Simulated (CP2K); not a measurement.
# GaClF (SMILES [F][Ga][Cl]) at UPBE0/TZV2P-MOLOPT-PBE0-GTH (core potential)

Aim: the energy change on altering one bond length of GaClF at UPBE0/TZV2P-MOLOPT-PBE0-GTH (core potential), from 2 runs. 

The results are computed with CP2K 2026.2.

## 1. The molecule

GaClF has 3 atoms, charge 0, and is taken as a doublet. SMILES: `[F][Ga][Cl]`. The coordinates come from a PBE0-D4/def2-TZVP relaxation.

Bond lengths: F1–Ga2 1.758 Å, Ga2–Cl3 2.157 Å. Angles: F1–Ga2–Cl3 117.7°.

## 2. The energy at UPBE0/TZV2P-MOLOPT-PBE0-GTH (core potential)

The input, molecule.xyz:

```xyz
3

F     -1.421100     0.295900    -0.754800
Ga     0.066400     0.649600     0.112200
Cl     1.343900    -1.010300     0.629300
```

The input, qs.inp:

```
&FORCE_EVAL
 METHOD Quickstep
 &DFT
  BASIS_SET_FILE_NAME BASIS_MOLOPT_UZH
  BASIS_SET_FILE_NAME BASIS_ADMM_UZH
  POTENTIAL_FILE_NAME POTENTIAL_UZH
  MULTIPLICITY 2
  UKS T
  # Quickstep
  &QS
   METHOD GPW
   EPS_DEFAULT 1.0E-10
  &END QS
  &MGRID
   CUTOFF 400
   REL_CUTOFF 50
   NGRIDS 4
  &END MGRID
  &POISSON
   PERIODIC NONE
   POISSON_SOLVER MULTIPOLE
  &END POISSON
  &SCF
   SCF_GUESS ATOMIC
   EPS_SCF 1.0E-06
   MAX_SCF 40
   &OT
    MINIMIZER DIIS
    PRECONDITIONER FULL_ALL
   &END OT
   &OUTER_SCF
    EPS_SCF 1.0E-06
    MAX_SCF 5
   &END OUTER_SCF
  &END SCF
  # exchange and correlation
  &XC
   &XC_FUNCTIONAL
    &PBE
     SCALE_X 0.75
     SCALE_C 1.0
    &END PBE
   &END XC_FUNCTIONAL
   &HF
    FRACTION 0.25
    &SCREENING
     EPS_SCHWARZ 1.0E-09
    &END SCREENING
    &MEMORY
     MAX_MEMORY 1050
    &END MEMORY
   &END HF
  &END XC
  &AUXILIARY_DENSITY_MATRIX_METHOD
   ADMM_TYPE ADMMS
   EXCH_CORRECTION_FUNC PBEX
  &END AUXILIARY_DENSITY_MATRIX_METHOD
  # extra output
  &PRINT
   &MOMENTS
    PERIODIC F
    REFERENCE COM
    MAX_MOMENT 1
   &END MOMENTS
   &MO_CUBES
    NLUMO 1
    NHOMO -1
    WRITE_CUBE F
   &END MO_CUBES
   &HIRSHFELD OFF
   &END HIRSHFELD
  &END PRINT
 &END DFT
 &SUBSYS
  &CELL
   ABC 9.8 8.7 8.4
   PERIODIC NONE
  &END CELL
  &TOPOLOGY
   COORD_FILE_NAME molecule.xyz
   COORD_FILE_FORMAT XYZ
   &CENTER_COORDINATES
   &END CENTER_COORDINATES
  &END TOPOLOGY
  &KIND F
   BASIS_SET ORB TZV2P-MOLOPT-PBE0-GTH-q7
   BASIS_SET AUX_FIT admm-tzp-q7
   POTENTIAL GTH-PBE0-q7
  &END KIND
  &KIND Ga
   BASIS_SET ORB TZV2P-MOLOPT-PBE0-GTH-q13
   BASIS_SET AUX_FIT admm-tzp-q13
   POTENTIAL GTH-PBE0-q13
  &END KIND
  &KIND Cl
   BASIS_SET ORB TZV2P-MOLOPT-PBE0-GTH-q7
   BASIS_SET AUX_FIT admm-tzp-q7
   POTENTIAL GTH-PBE0-q7
  &END KIND
 &END SUBSYS
&END FORCE_EVAL
&GLOBAL
 PROJECT qs
 RUN_TYPE ENERGY
 PRINT_LEVEL MEDIUM
&END GLOBAL
```

Run with:

```bash
OMP_NUM_THREADS=1 cp2k.psmp qs.inp > qs.out
```

Output:

```text
CP2K| version string:                                       CP2K version 2026.2
[...]
 GLOBAL| Method name                                                        CP2K
[...]
 GLOBAL| Run type                                                         ENERGY
[...]
 DFT| Spin unrestricted (spin-polarized) Kohn-Sham calculation               UKS
 DFT| Multiplicity                                                             2
[...]
 DFT| Charge                                                                   0
[...]
 FUNCTIONAL| PBE:
 QS| Method:                                                                 GPW
[...]
 QS| Density cutoff [a.u.]:                                                200.0
[...]
 QS| Relative density cutoff [a.u.]:                                        25.0
[...]
                             - Atoms:                                          3
[...]
                             - Spherical basis functions:                     99
[...]
 Number of electrons:                                                         14
[...]
     1 OT DIIS     0.15E+00    5.1     0.07982752      -113.0613671360 -1.13E+02
[...]
    20 OT DIIS     0.15E+00    3.8     0.00000084      -114.5422787484 -1.76E-09
  *** SCF run converged in    20 steps ***
[...]
  Overlap energy of the core charge distribution:               0.00000001597945
  Self energy of the core charge distribution:               -196.63351751864678
  Core Hamiltonian energy:                                     54.37252511095515
  Hartree energy:                                              45.04067265169365
  Exchange-correlation energy:                                -13.63670417036554
  Hartree-Fock Exchange energy:                                -3.68525483798060
  Total energy:                                              -114.54227874836468
[...]
                     Mulliken Population Analysis
 #  Atom  Element  Kind  Atomic population (alpha,beta) Net charge  Spin moment
       1     F        1         3.764595     3.691745    -0.456341     0.072850
       2     Ga       2         6.480062     5.724577     0.795362     0.755485
       3     Cl       3         3.755343     3.583678    -0.339021     0.171665
 # Total charge and spin       14.000000    13.000000    -0.000000     1.000000
[...]
  Dipole moment [Debye]
    X=  0.8812837E+00 Y=  0.1896178E+01 Z=  0.7086493E+00  Total=      2.2077896
[...]
 HOMO - LUMO gap [eV] :    5.217171
 ENERGY| Total FORCE_EVAL ( QS ) energy [hartree]           -114.542278748364680
[...]
```

It took 80 s on 1 thread of Arm Neoverse V2, shared host; peak memory 0.96 GiB.

## 3. The distorted shape at the same level

The input, gas.inp:

```
&GLOBAL
    PROJECT_NAME gas
    RUN_TYPE ENERGY
    PRINT_LEVEL MEDIUM
&END GLOBAL
&FORCE_EVAL
    METHOD QUICKSTEP
    &DFT
        BASIS_SET_FILE_NAME BASIS_MOLOPT_UZH
        BASIS_SET_FILE_NAME BASIS_ADMM_UZH
        POTENTIAL_FILE_NAME POTENTIAL_UZH
        CHARGE 0
        MULTIPLICITY 2
        UKS T
        &QS
            METHOD GPW
            EPS_DEFAULT 1.0E-10
        &END QS
        &MGRID
            CUTOFF 400
            REL_CUTOFF 50
            NGRIDS 4
        &END MGRID
        &POISSON
            PERIODIC NONE
            POISSON_SOLVER MULTIPOLE
        &END POISSON
        &SCF
            SCF_GUESS ATOMIC
            EPS_SCF 1.0E-06
            MAX_SCF 30
            &OT ON
                MINIMIZER CG
                PRECONDITIONER FULL_SINGLE_INVERSE
            &END OT
            &OUTER_SCF
                EPS_SCF 1.0E-06
                MAX_SCF 5
            &END OUTER_SCF
        &END SCF
        &XC
            &XC_FUNCTIONAL
                &PBE
                    SCALE_X 0.75
                    SCALE_C 1.0
                &END PBE
            &END XC_FUNCTIONAL
            &HF
                FRACTION 0.25
                &SCREENING
                    EPS_SCHWARZ 1.0E-09
                    SCREEN_ON_INITIAL_P F
                &END SCREENING
                &INTERACTION_POTENTIAL
                    POTENTIAL_TYPE COULOMB
                &END INTERACTION_POTENTIAL
                &MEMORY
                    MAX_MEMORY 1050
                &END MEMORY
            &END HF
        &END XC
        &AUXILIARY_DENSITY_MATRIX_METHOD
            ADMM_TYPE ADMMS
            EXCH_CORRECTION_FUNC PBEX
        &END AUXILIARY_DENSITY_MATRIX_METHOD
        &PRINT
            &MOMENTS
                PERIODIC F
                REFERENCE COM
                MAX_MOMENT 1
            &END MOMENTS
            &MO_CUBES
                NLUMO 1
                NHOMO -1
                WRITE_CUBE F
            &END MO_CUBES
            &HIRSHFELD OFF
            &END HIRSHFELD
        &END PRINT
    &END DFT
    &SUBSYS
        &CELL
            ABC [angstrom] 10 8.7 8.5
            PERIODIC NONE
        &END CELL
        &COORD
            F     -1.644195     0.242852    -0.884833
            Ga     0.066400     0.649600     0.112200
            Cl     1.343900    -1.010300     0.629300
        &END COORD
        &TOPOLOGY
            &CENTER_COORDINATES
            &END CENTER_COORDINATES
        &END TOPOLOGY
        &KIND F
            BASIS_SET ORB TZV2P-MOLOPT-PBE0-GTH-q7
            BASIS_SET AUX_FIT admm-tzp-q7
            POTENTIAL GTH-PBE0-q7
        &END KIND
        &KIND Ga
            BASIS_SET ORB TZV2P-MOLOPT-PBE0-GTH-q13
            BASIS_SET AUX_FIT admm-tzp-q13
            POTENTIAL GTH-PBE0-q13
        &END KIND
        &KIND Cl
            BASIS_SET ORB TZV2P-MOLOPT-PBE0-GTH-q7
            BASIS_SET AUX_FIT admm-tzp-q7
            POTENTIAL GTH-PBE0-q7
        &END KIND
    &END SUBSYS
&END FORCE_EVAL
```

Run with:

```bash
OMP_NUM_THREADS=1 cp2k.psmp -i gas.inp > gas.out 2>&1
```

Output:

```text
CP2K| version string:                                       CP2K version 2026.2
[...]
 GLOBAL| Method name                                                        CP2K
[...]
 GLOBAL| Run type                                                         ENERGY
[...]
 DFT| Spin unrestricted (spin-polarized) Kohn-Sham calculation               UKS
 DFT| Multiplicity                                                             2
[...]
 DFT| Charge                                                                   0
[...]
 FUNCTIONAL| PBE:
 QS| Method:                                                                 GPW
[...]
 QS| Density cutoff [a.u.]:                                                200.0
[...]
 QS| Relative density cutoff [a.u.]:                                        25.0
[...]
                             - Atoms:                                          3
[...]
                             - Spherical basis functions:                     99
[...]
 Number of electrons:                                                         14
[...]
     1 OT CG       0.80E-01    5.3     0.08341561      -113.2117305191 -1.13E+02
[...]
     1 OT CG       0.80E-01    8.1     0.00000079      -114.5240192401 -3.44E-10
  *** SCF run converged in     1 steps ***
[...]
  Overlap energy of the core charge distribution:               0.00000000416444
  Self energy of the core charge distribution:               -196.63351751864678
  Core Hamiltonian energy:                                     54.18677613116419
  Hartree energy:                                              45.18201844283203
  Exchange-correlation energy:                                -13.59195158111272
  Hartree-Fock Exchange energy:                                -3.66734471849707
  Total energy:                                              -114.52401924009592
[...]
                     Mulliken Population Analysis
 #  Atom  Element  Kind  Atomic population (alpha,beta) Net charge  Spin moment
       1     F        1         3.830358     3.682440    -0.512798     0.147917
       2     Ga       2         6.420299     5.750435     0.829266     0.669865
       3     Cl       3         3.749343     3.567125    -0.316468     0.182218
 # Total charge and spin       14.000000    13.000000    -0.000000     1.000000
[...]
  Dipole moment [Debye]
    X=  0.2054372E+01 Y=  0.2027316E+01 Z=  0.1384487E+01  Total=      3.2011338
[...]
 HOMO - LUMO gap [eV] :    4.852290
 ENERGY| Total FORCE_EVAL ( QS ) energy [hartree]           -114.524019240095924
[...]
```

It took 3.6 min on 1 thread of Arm Neoverse V2, shared host; peak memory 0.99 GiB.

## 4. Summary of results

Level: UPBE0/TZV2P-MOLOPT-PBE0-GTH (core potential).

```
                                                          quantity          value
                                         first shape: total energy  -114.54228 Eh
                                        first shape: dipole moment         2.21 D
                   first shape: HOMO energy (highest over α and β)       -7.44 eV
                    first shape: LUMO energy (lowest over α and β)       -4.19 eV
                                                 first shape: ⟨S²⟩          0.754
                                     distorted shape: total energy  -114.52402 Eh
                                    distorted shape: dipole moment         3.20 D
               distorted shape: HOMO energy (highest over α and β)       -7.94 eV
                distorted shape: LUMO energy (lowest over α and β)       -4.79 eV
                                             distorted shape: ⟨S²⟩          0.756
energy change with the F1–Ga2 bond stretched from 1.758 to 2.021 Å       0.497 eV
```

In words: With the F1–Ga2 bond stretched from 1.758 to 2.021 Å the energy rises by 0.50 eV (47.9 kJ/mol).
